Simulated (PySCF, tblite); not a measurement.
# CBr₂F₂: changes of charge, electronic excitations, part 3 of 3

tblite 0.8.0 and PySCF 2.14.0. Atoms count from 0. Earlier steps stand in the parts before.

### Step 26. Changes of charge: wB97X-D3(BJ)/ma-def2-TZVP

This step combines the energies above: geometries from PBE0-D3(BJ)/ma-def2-SVP, zero-point and thermal terms from PBE0-D3(BJ)/ma-def2-SVP.

The job: settings as JSON, then the geometry in Å.

```
{"job": {"kind": "rx", "dirs": [1, -1], "geom": {"xc": "PBE0", "basis": "ma-def2-SVP", "d3": "d3bj", "grid": 1}, "hess": 1, "level": {"xc": "wB97X", "basis": "ma-def2-TZVP", "d3": "d3bj", "solvents": ["N,N-dimethylformamide"]}}, "charge": 0, "multiplicity": 1}
F     -0.037498    -0.953774    -1.029566
C     -0.004952    -0.121607    -0.000168
F     -0.076924    -0.836764     1.111909
Br    -1.528600     1.065193    -0.092550
Br     1.665219     0.852656    -0.023997
```

Output (the driver's rows laid out field by field):

```text
ionisation and electron attachment, wB97X-D3(BJ)/ma-def2-TZVP // PBE0-D3(BJ)/ma-def2-SVP

row 1
  change                  oxidation
  charge                  1
  multiplicity            2
  vertical_ev             11.2195
  vertical_s2             0.761
  formula                 CBr2F2
  smiles                  FC(F)(Br)[Br+]
  kept                    yes
  pieces                  1
  point_group             C2v
  adiabatic_electronic_ev 10.7542
  adiabatic_ev            10.7559
  free_energy_ev          10.7359
  s2                      0.757
  bonds_moved             0 1 1.324 1.285; 1 2 1.324 1.286; 1 3 1.934 1.964; 1 4 1.934 1.964
  spin_on                 4 Br 0.508; 3 Br 0.507
  charge_moved            4 Br 0.39; 3 Br 0.39
  vertical_back_ev        10.1782
  relaxation_parent_ev    0.576
  relaxation_ion_ev       0.4653
  reorganisation_ev       1.0413
  solution                solvent N,N-dimethylformamide, absolute_potential_v 8.3071, solvation_parent_kj -4.19, solvation_ion_kj -238.53

row 2
  change                  reduction
  charge                  -1
  multiplicity            2
  vertical_ev             -0.161
  vertical_s2             0.758
  formula                 CBr2F2
  smiles                  F[C](F)Br.[Br-]
  kept                    no
  pieces                  2
  point_group             Cs
  adiabatic_electronic_ev 1.1582
  adiabatic_ev            1.229
  free_energy_ev          1.32
  s2                      0.762
  bonds_moved             1 4 1.934 2.448; 1 3 1.934 2.147
  spin_on                 1 C 0.445; 4 Br 0.317; 3 Br 0.214
  charge_moved            4 Br -0.582; 3 Br -0.344
  vertical_back_ev        3.1417
  relaxation_parent_ev    1.9836
  relaxation_ion_ev       1.3192
  reorganisation_ev       3.3028
  solution                solvent N,N-dimethylformamide, absolute_potential_v 3.3863, solvation_parent_kj -4.19, solvation_ion_kj -203.56
```

It took 23 min on 1 thread of Arm Neoverse V1, shared host; peak memory 0.76 GiB.

Energy taken up on oxidation, or given off on reduction (eV; adiabatic with zero-point energy):

```csv
change,product,vertical,adiabatic,free energy,reorganisation,⟨S²⟩
oxidation (multiplicity 2),FC(F)(Br)[Br+],11.22,10.76,10.74,1.04,0.76
reduction (multiplicity 2),"CBr2F2 (held by a long bond, 2.45 Å)",-0.16,1.23,1.32,3.30,0.76
```

On oxidation to multiplicity 2 charge changes most on Br4 (+0.39 e), Br3 (+0.39 e); the spin sits on Br4 (0.51), Br3 (0.51); the bond F0–C1 goes from 1.324 to 1.285 Å; the absolute potential is 8.31 V in N,N-dimethylformamide.

On reduction to multiplicity 2 charge changes most on Br4 (-0.58 e), Br3 (-0.34 e); the spin sits on C1 (0.45), Br4 (0.32), Br3 (0.21); the bond C1–Br4 goes from 1.934 to 2.448 Å; the absolute potential is 3.39 V in N,N-dimethylformamide.

### Step 27. Electronic excitations: TDDFT CAM-B3LYP/def2-SVPD

The job: settings as JSON, then the geometry in Å.

```
{"job": {"kind": "uv", "xc": "CAM-B3LYP", "basis": "def2-SVPD", "nstates": 6, "ntriplets": 0}, "charge": 0, "multiplicity": 1}
F     -0.037498    -0.953774    -1.029566
C     -0.004952    -0.121607    -0.000168
F     -0.076924    -0.836764     1.111909
Br    -1.528600     1.065193    -0.092550
Br     1.665219     0.852656    -0.023997
```

Level: TDDFT CAM-B3LYP/def2-SVPD, vertical, gas phase, core orbitals frozen in the response.

The log of the run:

```text
coarse grid: 30448 points
cycle   1  E = -5385.2960986575  dE = -1.293e+00  |g| = 9.298e-01  |ddm| = 2.695e+00
cycle   2  E = -5385.0984280837  dE =  1.977e-01  |g| = 1.429e+00  |ddm| = 1.930e+00
cycle   3  E = -5385.4874228746  dE = -3.890e-01  |g| = 6.295e-02  |ddm| = 1.208e+00
cycle   4  E = -5385.4877887506  dE = -3.659e-04  |g| = 2.948e-02  |ddm| = 9.616e-02
cycle   5  E = -5385.4879089763  dE = -1.202e-04  |g| = 5.791e-03  |ddm| = 3.672e-02
cycle   6  E = -5385.4879156684  dE = -6.692e-06  |g| = 2.426e-03  |ddm| = 8.273e-03
final grid: 60568 points
cycle   7  E = -5385.4878903913  dE = -1.660e-07  |g| = 2.646e-03  |ddm| = 5.394e-03
cycle   8  E = -5385.4878898086  dE =  5.827e-07  |g| = 3.230e-03  |ddm| = 4.842e-03
cycle   9  E = -5385.4878917955  dE = -1.987e-06  |g| = 1.094e-04  |ddm| = 2.634e-03
cycle  10  E = -5385.4878917982  dE = -2.654e-09  |g| = 4.932e-05  |ddm| = 1.782e-04
cycle  11  E = -5385.4878917990  dE = -8.276e-10  |g| = 2.706e-05  |ddm| = 1.421e-04
converged SCF energy = -5385.4878917990

Static polarisability (au): isotropic 58.203, principal 47.899 53.493 73.218

Singlet excitations
state   eV       nm        f      main configurations
  1   5.3941    229.9   0.01522   H->L 0.93
  2   5.6591    219.1   0.00000   H-1->L 0.92
  3   6.0575    204.7   0.00000   H-2->L 0.82, H-1->L+1 0.14
  4   6.2411    198.7   0.00005   H-3->L 0.62, H->L+1 0.33
  5   7.3456    168.8   0.00050   H->L+1 0.59, H-3->L 0.36
  6   7.5433    164.4   0.00138   H-1->L+1 0.77, H-2->L 0.15
```

Run time: 16 s. Hardware: 1 thread of Arm Neoverse V1, shared host; peak memory 0.82 GiB.

The orbitals next to the gap, with their largest atomic shares:

| orbital | eV | atoms |
| --- | --- | --- |
| HOMO−3 | -11.18 | Br3 42 %, Br4 42 %, C1 13 % |
| HOMO−2 | -10.86 | Br3 43 %, Br4 43 %, C1 6 % |
| HOMO−1 | -10.36 | Br4 44 %, Br3 44 %, C1 7 % |
| HOMO | -10.01 | Br4 48 %, Br3 48 % |
| LUMO | -0.81 | Br4 35 %, Br3 35 %, C1 24 % |
| LUMO+1 | 0.44 | Br3 33 %, Br4 33 %, C1 26 % |
| LUMO+2 | 1.26 | Br3 37 %, Br4 37 %, C1 12 % |

With each of the 6 states as a Gaussian band of 0.4 eV half-width at 1/e, the curve within the window shown has maxima at 230 nm (ε 620), 165 nm (ε 73) L/(mol cm). Beyond the last state computed it falls off for lack of states. The curve at chosen wavelengths:

nm, ε (L/mol/cm) and a bar:
```
      158         36 ##
      162         63 ###
      166         72 ###
      170         57 ###
      174         33 ##
      178         15 #
      182          6 
      186          2 
      190          2 
      194          3 
      198          8 
      202         22 #
      206         56 ###
      210        124 ######
      214        230 ###########
      218        363 ##################
      222        493 ########################
      226        586 #############################
      230        616 ##############################
      234        581 ############################
      238        496 ########################
      242        388 ###################
      246        280 ##############
      250        188 #########
      254        118 ######
      258         70 ###
```

Ground-state properties from the same run:

```
           property  computed
  dipole moment (D)      0.63
polarisability (Å³)      8.62
 HOMO–LUMO gap (eV)      9.21
      −ε(HOMO) (eV)     10.01
```

### Step 28. Spectra of the species

The job: settings as JSON, then the geometry in Å.

```
{"job": {"kind": "rx", "dirs": [1, -1], "geom": {"xc": "PBE0", "basis": "ma-def2-SVP", "d3": "d3bj", "grid": 1}, "hess": 1, "level": {"xc": "wB97X", "basis": "ma-def2-TZVP", "d3": "d3bj", "solvents": ["N,N-dimethylformamide"]}, "spectra": true}, "charge": 0, "multiplicity": 1}
F     -0.037498    -0.953774    -1.029566
C     -0.004952    -0.121607    -0.000168
F     -0.076924    -0.836764     1.111909
Br    -1.528600     1.065193    -0.092550
Br     1.665219     0.852656    -0.023997
```

The log of the run:

```text
uv FC(F)(Br)Br +0: TDDFT CAM-B3LYP/def2-SVPD, vertical, gas phase, core orbitals frozen in the response
```

It took 16 s on 1 thread of Arm Neoverse V1, shared host; peak memory 0.82 GiB.

This step only lists the spectra that were run on the species above.

### Step 29. Single point (CBr2F2): wB97X-D3(BJ)/STO-3G

Geometry: PBE0-D3(BJ)/ma-def2-SVP.

The job: settings as JSON, then the geometry in Å.

```
{"job": {"kind": "sp", "xc": "wB97X", "basis": "STO-3G", "d3": "d3bj", "grid": 2}, "charge": 0, "multiplicity": 1}
F     -0.037498    -0.953774    -1.029566
C     -0.004952    -0.121607    -0.000168
F     -0.076924    -0.836764     1.111909
Br    -1.528600     1.065193    -0.092550
Br     1.665219     0.852656    -0.023997
```

The log of the run:

```text
coarse grid: 30448 points
cycle   1  E = -5326.1756997779  dE = -6.244e+00  |g| = 8.948e-01  |ddm| = 3.095e+00
cycle   2  E = -5326.3044354682  dE = -1.287e-01  |g| = 7.369e-01  |ddm| = 2.223e+00
cycle   3  E = -5326.4694962610  dE = -1.651e-01  |g| = 2.004e-02  |ddm| = 9.736e-01
cycle   4  E = -5326.4697626023  dE = -2.663e-04  |g| = 5.175e-03  |ddm| = 5.656e-02
cycle   5  E = -5326.4697827697  dE = -2.017e-05  |g| = 1.354e-03  |ddm| = 1.638e-02
cycle   6  E = -5326.4697843489  dE = -1.579e-06  |g| = 1.834e-04  |ddm| = 4.913e-03
final grid: 60568 points
cycle   7  E = -5326.4697170147  dE = -3.580e-08  |g| = 6.692e-05  |ddm| = 6.747e-04
cycle   8  E = -5326.4697170195  dE = -4.853e-09  |g| = 3.047e-05  |ddm| = 2.620e-04
converged SCF energy = -5326.4697170195
```

Run time: 1.4 s. Hardware: 1 thread of Arm Neoverse V1, shared host; peak memory 0.74 GiB.

The run ended normally, but its values are not to be used for the molecule: the basis STO-3G is minimal.

### Step 30. Single point (CBr2F2+ (doublet)): wB97X-D3(BJ)/STO-3G

Geometry: PBE0-D3(BJ)/ma-def2-SVP, that of another charge or spin state.

The job: settings as JSON, then the geometry in Å.

```
{"job": {"kind": "sp", "xc": "wB97X", "basis": "STO-3G", "d3": "d3bj", "grid": 2}, "charge": 1, "multiplicity": 2}
F     -0.037498    -0.953774    -1.029566
C     -0.004952    -0.121607    -0.000168
F     -0.076924    -0.836764     1.111909
Br    -1.528600     1.065193    -0.092550
Br     1.665219     0.852656    -0.023997
```

The log of the run:

```text
final grid: 60568 points
cycle   1  E = -5326.1428318927  dE = -7.499e-03  |g| = 4.146e-02  |ddm| = 2.761e-01
cycle   2  E = -5326.1437929206  dE = -9.610e-04  |g| = 2.495e-02  |ddm| = 9.817e-02
cycle   3  E = -5326.1441995528  dE = -4.066e-04  |g| = 4.890e-03  |ddm| = 3.745e-02
cycle   4  E = -5326.1442473836  dE = -4.783e-05  |g| = 2.448e-03  |ddm| = 1.582e-02
cycle   5  E = -5326.1442870871  dE = -3.970e-05  |g| = 1.232e-03  |ddm| = 2.249e-02
cycle   6  E = -5326.1443099384  dE = -2.285e-05  |g| = 8.818e-04  |ddm| = 1.844e-02
cycle   7  E = -5326.1443350803  dE = -2.514e-05  |g| = 2.551e-04  |ddm| = 3.927e-02
cycle   8  E = -5326.1443362995  dE = -1.219e-06  |g| = 4.075e-05  |ddm| = 9.776e-03
cycle   9  E = -5326.1443363074  dE = -7.893e-09  |g| = 1.557e-05  |ddm| = 6.027e-04
converged SCF energy = -5326.1443363074
```

Run time: 2.6 s. Hardware: 1 thread of Arm Neoverse V1, shared host; peak memory 0.74 GiB.

It converged, yet the result is unsound: the basis STO-3G is minimal.

### Step 31. Single point (CBr2F2): wB97X-D3(BJ)/STO-3G

Geometry: PBE0-D3(BJ)/ma-def2-SVP, that of another charge or spin state.

The job: settings as JSON, then the geometry in Å.

```
{"job": {"kind": "sp", "xc": "wB97X", "basis": "STO-3G", "d3": "d3bj", "grid": 2}, "charge": 0, "multiplicity": 1}
F     -0.913708    -0.172373    -1.112706
C     -0.249620    -0.026699    -0.021796
F     -1.002117    -0.045099     1.020721
Br     0.941344     1.534976    -0.065396
Br     1.258451    -1.278447     0.109935
```

The log of the run:

```text
coarse grid: 30448 points
cycle   1  E = -5326.1257927983  dE = -6.057e+00  |g| = 8.862e-01  |ddm| = 3.157e+00
cycle   2  E = -5326.2745711041  dE = -1.488e-01  |g| = 7.153e-01  |ddm| = 2.386e+00
cycle   3  E = -5326.4393567841  dE = -1.648e-01  |g| = 1.950e-02  |ddm| = 1.027e+00
cycle   4  E = -5326.4396200690  dE = -2.633e-04  |g| = 3.730e-03  |ddm| = 5.445e-02
cycle   5  E = -5326.4396307488  dE = -1.068e-05  |g| = 1.151e-03  |ddm| = 1.280e-02
cycle   6  E = -5326.4396316437  dE = -8.949e-07  |g| = 2.034e-04  |ddm| = 3.303e-03
final grid: 60568 points
cycle   7  E = -5326.4395814587  dE = -4.263e-08  |g| = 8.511e-05  |ddm| = 7.438e-04
cycle   8  E = -5326.4395814654  dE = -6.619e-09  |g| = 4.669e-05  |ddm| = 3.125e-04
converged SCF energy = -5326.4395814654
```

Wall time 1.4 s (1 thread of Arm Neoverse V1, shared host); peak memory 0.74 GiB.

A normal end doesn't make this result sound: the basis STO-3G is minimal.

### Step 32. Single point (CBr2F2+ (doublet), FC(F)(Br)[Br+]): wB97X-D3(BJ)/STO-3G

Geometry: PBE0-D3(BJ)/ma-def2-SVP.

The job: settings as JSON, then the geometry in Å.

```
{"job": {"kind": "sp", "xc": "wB97X", "basis": "STO-3G", "d3": "d3bj", "grid": 2}, "charge": 1, "multiplicity": 2}
F     -0.913708    -0.172373    -1.112706
C     -0.249620    -0.026699    -0.021796
F     -1.002117    -0.045099     1.020721
Br     0.941344     1.534976    -0.065396
Br     1.258451    -1.278447     0.109935
```

The log of the run:

```text
final grid: 60568 points
cycle   1  E = -5326.1598153796  dE = -8.507e-03  |g| = 4.531e-02  |ddm| = 3.019e-01
cycle   2  E = -5326.1610427068  dE = -1.227e-03  |g| = 2.437e-02  |ddm| = 1.139e-01
cycle   3  E = -5326.1614434787  dE = -4.008e-04  |g| = 4.134e-03  |ddm| = 3.828e-02
cycle   4  E = -5326.1614654293  dE = -2.195e-05  |g| = 1.719e-03  |ddm| = 9.989e-03
cycle   5  E = -5326.1614752141  dE = -9.785e-06  |g| = 4.206e-04  |ddm| = 1.089e-02
cycle   6  E = -5326.1614763724  dE = -1.158e-06  |g| = 2.096e-04  |ddm| = 3.601e-03
cycle   7  E = -5326.1614768668  dE = -4.944e-07  |g| = 7.259e-05  |ddm| = 3.211e-03
cycle   8  E = -5326.1614769223  dE = -5.552e-08  |g| = 2.153e-05  |ddm| = 1.237e-03
cycle   9  E = -5326.1614769242  dE = -1.901e-09  |g| = 1.172e-05  |ddm| = 1.612e-04
converged SCF energy = -5326.1614769242
```

It took 2.6 s on 1 thread of Arm Neoverse V1, shared host; peak memory 0.74 GiB.

It converged, yet the result is unsound: the basis STO-3G is minimal.

### Step 33. Single point (CBr₂F₂− (doublet)): wB97X-D3(BJ)/STO-3G

Geometry: PBE0-D3(BJ)/ma-def2-SVP, that of another charge or spin state.

The job: settings as JSON, then the geometry in Å.

```
{"job": {"kind": "sp", "xc": "wB97X", "basis": "STO-3G", "d3": "d3bj", "grid": 2}, "charge": -1, "multiplicity": 2}
F     -0.037498    -0.953774    -1.029566
C     -0.004952    -0.121607    -0.000168
F     -0.076924    -0.836764     1.111909
Br    -1.528600     1.065193    -0.092550
Br     1.665219     0.852656    -0.023997
```

The log of the run:

```text
final grid: 60568 points
cycle   1  E = -5326.2478297418  dE = -2.049e-02  |g| = 1.102e-01  |ddm| = 4.230e-01
cycle   2  E = -5326.2529388105  dE = -5.109e-03  |g| = 6.362e-02  |ddm| = 2.133e-01
cycle   3  E = -5326.2553815273  dE = -2.443e-03  |g| = 2.650e-03  |ddm| = 7.747e-02
cycle   4  E = -5326.2553968774  dE = -1.535e-05  |g| = 7.935e-04  |ddm| = 1.337e-02
cycle   5  E = -5326.2553986216  dE = -1.744e-06  |g| = 2.527e-04  |ddm| = 5.773e-03
cycle   6  E = -5326.2553988222  dE = -2.006e-07  |g| = 4.938e-05  |ddm| = 2.473e-03
cycle   7  E = -5326.2553988303  dE = -8.065e-09  |g| = 8.130e-06  |ddm| = 5.171e-04
converged SCF energy = -5326.2553988303
```

Wall time 2.2 s (1 thread of Arm Neoverse V1, shared host); peak memory 0.74 GiB.

The run ended normally, but its values are not to be used for the molecule: the basis STO-3G is minimal.

### Step 34. Single point (CBr₂F₂): wB97X-D3(BJ)/STO-3G

Geometry: PBE0-D3(BJ)/ma-def2-SVP, that of another charge or spin state.

The job: settings as JSON, then the geometry in Å.

```
{"job": {"kind": "sp", "xc": "wB97X", "basis": "STO-3G", "d3": "d3bj", "grid": 2}, "charge": 0, "multiplicity": 1}
F     -0.123485    -0.966438    -0.964844
C     -0.136481    -0.051454    -0.005125
F     -0.312585    -0.707974     1.134251
Br    -1.940400     1.074335    -0.304572
Br     2.188641     0.709485     0.093978
```

The log of the run:

```text
coarse grid: 30448 points
cycle   1  E = -5325.9636390463  dE = -6.616e+00  |g| = 9.278e-01  |ddm| = 2.863e+00
cycle   2  E = -5325.9311197706  dE =  3.252e-02  |g| = 1.077e+00  |ddm| = 3.159e+00
cycle   3  E = -5326.4012655887  dE = -4.701e-01  |g| = 4.282e-02  |ddm| = 1.699e+00
cycle   4  E = -5326.4025006053  dE = -1.235e-03  |g| = 1.743e-02  |ddm| = 1.375e-01
cycle   5  E = -5326.4027376109  dE = -2.370e-04  |g| = 4.636e-03  |ddm| = 4.901e-02
cycle   6  E = -5326.4027699703  dE = -3.236e-05  |g| = 1.268e-03  |ddm| = 2.330e-02
cycle   7  E = -5326.4027736329  dE = -3.663e-06  |g| = 3.801e-04  |ddm| = 9.134e-03
final grid: 60568 points
cycle   8  E = -5326.4028029990  dE = -3.104e-07  |g| = 2.179e-04  |ddm| = 2.013e-03
cycle   9  E = -5326.4028031107  dE = -1.117e-07  |g| = 1.324e-04  |ddm| = 1.213e-03
cycle  10  E = -5326.4028031760  dE = -6.524e-08  |g| = 5.324e-05  |ddm| = 1.539e-03
cycle  11  E = -5326.4028031804  dE = -4.419e-09  |g| = 1.206e-05  |ddm| = 3.861e-04
converged SCF energy = -5326.4028031804
```

Wall time 1.7 s (1 thread of Arm Neoverse V1, shared host); peak memory 0.74 GiB.

The run ended normally, but its values are not to be used for the molecule: the basis STO-3G is minimal.

### Step 35. Single point (CBr₂F₂− (doublet), F[C](F)Br.[Br-]): wB97X-D3(BJ)/STO-3G

Geometry: PBE0-D3(BJ)/ma-def2-SVP.

The job: settings as JSON, then the geometry in Å.

```
{"job": {"kind": "sp", "xc": "wB97X", "basis": "STO-3G", "d3": "d3bj", "grid": 2}, "charge": -1, "multiplicity": 2}
F     -0.123485    -0.966438    -0.964844
C     -0.136481    -0.051454    -0.005125
F     -0.312585    -0.707974     1.134251
Br    -1.940400     1.074335    -0.304572
Br     2.188641     0.709485     0.093978
```

The log of the run:

```text
final grid: 60568 points
cycle   1  E = -5326.3450362034  dE = -1.377e-02  |g| = 1.024e-01  |ddm| = 3.758e-01
cycle   2  E = -5326.3489272598  dE = -3.891e-03  |g| = 7.094e-02  |ddm| = 2.144e-01
cycle   3  E = -5326.3521023685  dE = -3.175e-03  |g| = 3.579e-03  |ddm| = 8.490e-02
cycle   4  E = -5326.3521379124  dE = -3.554e-05  |g| = 1.129e-03  |ddm| = 1.581e-02
cycle   5  E = -5326.3521420727  dE = -4.160e-06  |g| = 2.874e-04  |ddm| = 6.507e-03
cycle   6  E = -5326.3521423166  dE = -2.438e-07  |g| = 7.035e-05  |ddm| = 1.519e-03
cycle   7  E = -5326.3521423363  dE = -1.970e-08  |g| = 1.682e-05  |ddm| = 4.691e-04
cycle   8  E = -5326.3521423373  dE = -9.641e-10  |g| = 6.192e-06  |ddm| = 1.032e-04
converged SCF energy = -5326.3521423373
```

Wall time 2.4 s (1 thread of Arm Neoverse V1, shared host).

It converged, yet the result is unsound: the basis STO-3G is minimal.

### Step 36. Changes of charge: wB97X-D3(BJ)/STO-3G

This step combines the energies above: geometries from PBE0-D3(BJ)/ma-def2-SVP, zero-point and thermal terms from PBE0-D3(BJ)/ma-def2-SVP.

The job: settings as JSON, then the geometry in Å.

```
{"job": {"kind": "rx", "dirs": [1, -1], "geom": {"xc": "PBE0", "basis": "ma-def2-SVP", "d3": "d3bj", "grid": 1}, "hess": 1, "level": {"xc": "wB97X", "basis": "STO-3G", "d3": "d3bj"}}, "charge": 0, "multiplicity": 1}
F     -0.037498    -0.953774    -1.029566
C     -0.004952    -0.121607    -0.000168
F     -0.076924    -0.836764     1.111909
Br    -1.528600     1.065193    -0.092550
Br     1.665219     0.852656    -0.023997
```

Output (the driver's rows laid out field by field):

```text
ionisation and electron attachment, wB97X-D3(BJ)/STO-3G // PBE0-D3(BJ)/ma-def2-SVP

row 1
  change                  oxidation
  charge                  1
  multiplicity            2
  vertical_ev             8.8541
  vertical_s2             0.758
  formula                 CBr2F2
  smiles                  FC(F)(Br)[Br+]
  kept                    yes
  pieces                  1
  point_group             C2v
  adiabatic_electronic_ev 8.3876
  adiabatic_ev            8.3894
  free_energy_ev          8.3693
  s2                      0.753
  bonds_moved             0 1 1.324 1.285; 1 2 1.324 1.286; 1 3 1.934 1.964; 1 4 1.934 1.964
  vertical_back_ev        7.5676
  relaxation_parent_ev    0.82
  relaxation_ion_ev       0.4664
  reorganisation_ev       1.2864

row 2
  change                  reduction
  charge                  -1
  multiplicity            2
  vertical_ev             -5.8319
  vertical_s2             0.752
  formula                 CBr2F2
  smiles                  F[C](F)Br.[Br-]
  kept                    no
  pieces                  2
  point_group             Cs
  adiabatic_electronic_ev -3.1994
  adiabatic_ev            -3.1286
  free_energy_ev          -3.0376
  s2                      0.756
  bonds_moved             1 4 1.934 2.448; 1 3 1.934 2.147
  vertical_back_ev        -1.3786
  relaxation_parent_ev    1.8208
  relaxation_ion_ev       2.6325
  reorganisation_ev       4.4533
```

Run time: 15 s. Hardware: 1 thread of Arm Neoverse V1, shared host.

Diagnosis: the input is at fault (the basis is minimal or nearly so), so its values are no properties of the molecule.

### Step 37. What came out

What follows sums up all 3 parts.

| quantity | value |
| --- | --- |
| strongest single infrared mode (GFN2-xTB) | 1040 cm⁻¹, 245 km/mol |
| zero-point energy (GFN2-xTB) | 6.6 kcal/mol |
| point group | C2v |
| rotational constants (main isotopes) | 3.25, 1.13, 0.98 GHz |
| surface potential, least and greatest | -0.10 V and 1.26 V |
| ionisation energy (wB97X-D3(BJ)/ma-def2-TZVP) | vertical 11.22 eV, adiabatic 10.76 eV |
| electron affinity (wB97X-D3(BJ)/ma-def2-TZVP) | vertical -0.16 eV, adiabatic 1.23 eV (unbound at the start geometry) |
| lowest singlet (CAM-B3LYP/def2-SVPD) | 5.39 eV (230 nm), f = 0.015 |
| runs | 0 failed, 8 ended on unsound input |

No mode is imaginary among the 9: a minimum at this level. The strongest single mode, at 1040 cm⁻¹, moves mainly C1. Unscaled tight-binding wavenumbers are off by several per cent, some by more. Its intensities can rank the bands wrongly. Relaxing lowered the energy by 0.003 eV in 3 steps; the close pair that moved most is C1–Br3, from 1.946 to 1.934 Å (PBE0/ma-def2-SVP). Steps that list no spin-orbit terms leave them out, which matters at and beside the heavy atoms. At wB97X-D3(BJ)/ma-def2-TZVP, relaxation with the zero-point term after oxidation moves the energy taken up from 11.22 eV (vertical) to 10.76 eV (adiabatic, with zero-point energy). At wB97X-D3(BJ)/ma-def2-TZVP, relaxation with the zero-point term after reduction moves the energy given off from -0.16 eV (vertical) to 1.23 eV (adiabatic, with zero-point energy). The lowest singlet, at 5.39 eV, is HOMO→LUMO 0.93 and is weak.
